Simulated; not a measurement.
# Ionising neptunium step by step, Np to Np²³⁺

One table from this session's results is given with a row withheld; the runs are named, their logs left out.

Program: a radial shooting solver on a logarithmic mesh, Libxc functionals. Level of theory: Dirac Kohn-Sham, PBE, spin-unpolarised, spherical densities, point nucleus; open shells are shared between the two j in proportion to 2j + 1. These are calculated values, not measurements, unless marked.

### The system

- element: neptunium (Z = 93)
- charges: 0 to 23
- first configuration: [Rn] 5f4 6d1 7s2
- last configuration: [Xe] 4f14 5d2

Outer shells as boxes (Hund's rule):

Np
```
[Rn] core
5f [↑ ][↑ ][↑ ][↑ ][  ][  ][  ]
6d [↑ ][  ][  ][  ][  ]
7s [↑↓]
```

Np²³⁺
```
[Xe] core
4f [↑↓][↑↓][↑↓][↑↓][↑↓][↑↓][↑↓]
5d [↑ ][↑ ][  ][  ][  ]
```

Set-up of the first run:

Input:

```text
Z 93
configuration [Rn] 5f4 6d1 7s2
relativity Dirac
functional pbe,pbe
spin unpolarised
j_filling average
nucleus point
c 137.035999084
```

Steps of the session up to this table: Np, [Rn] 5f4 6d1 7s2.

One of the session's tables, all rows but one given; the rest of the session is left out.

From the orbitals of this run (lengths in bohr):

| level | <r> | outermost maximum (interpolated) | 90 % within | nodes |
| --- | --- | --- | --- | --- |
| 6s1/2 | 1.439 | 1.32 | 2.04 | 5 |
| 6p1/2 | 1.610 | 1.44 | 2.32 | 4 |
| 6p3/2 | 1.854 | 1.63 | 2.69 | 4 |
| 5f5/2 | ? | ? | ? | ? |
| 7s1/2 | 4.002 | 3.42 | 5.87 | 6 |
| 5f7/2 | 1.443 | 1.03 | 2.37 | 1 |
| 6d3/2 | 3.118 | 2.29 | 4.96 | 3 |
| 6d5/2 | 3.359 | 2.43 | 5.39 | 3 |

**Question.** Estimate the row for 5f5/2.

The run gave: <r>: 1.392; outermost maximum (interpolated): 1.01; 90 % within: 2.27; nodes: 1. In the column «<r>» it is the lowest.

Caveats from the session: Spin polarisation and multiplet splitting are left out, so open shells lie too high by an amount that depends on their filling.

Timing: 24 timed runs behind this took 0.19 to 4 s of wall time each (median 0.22 s), on one thread (processor not recorded).
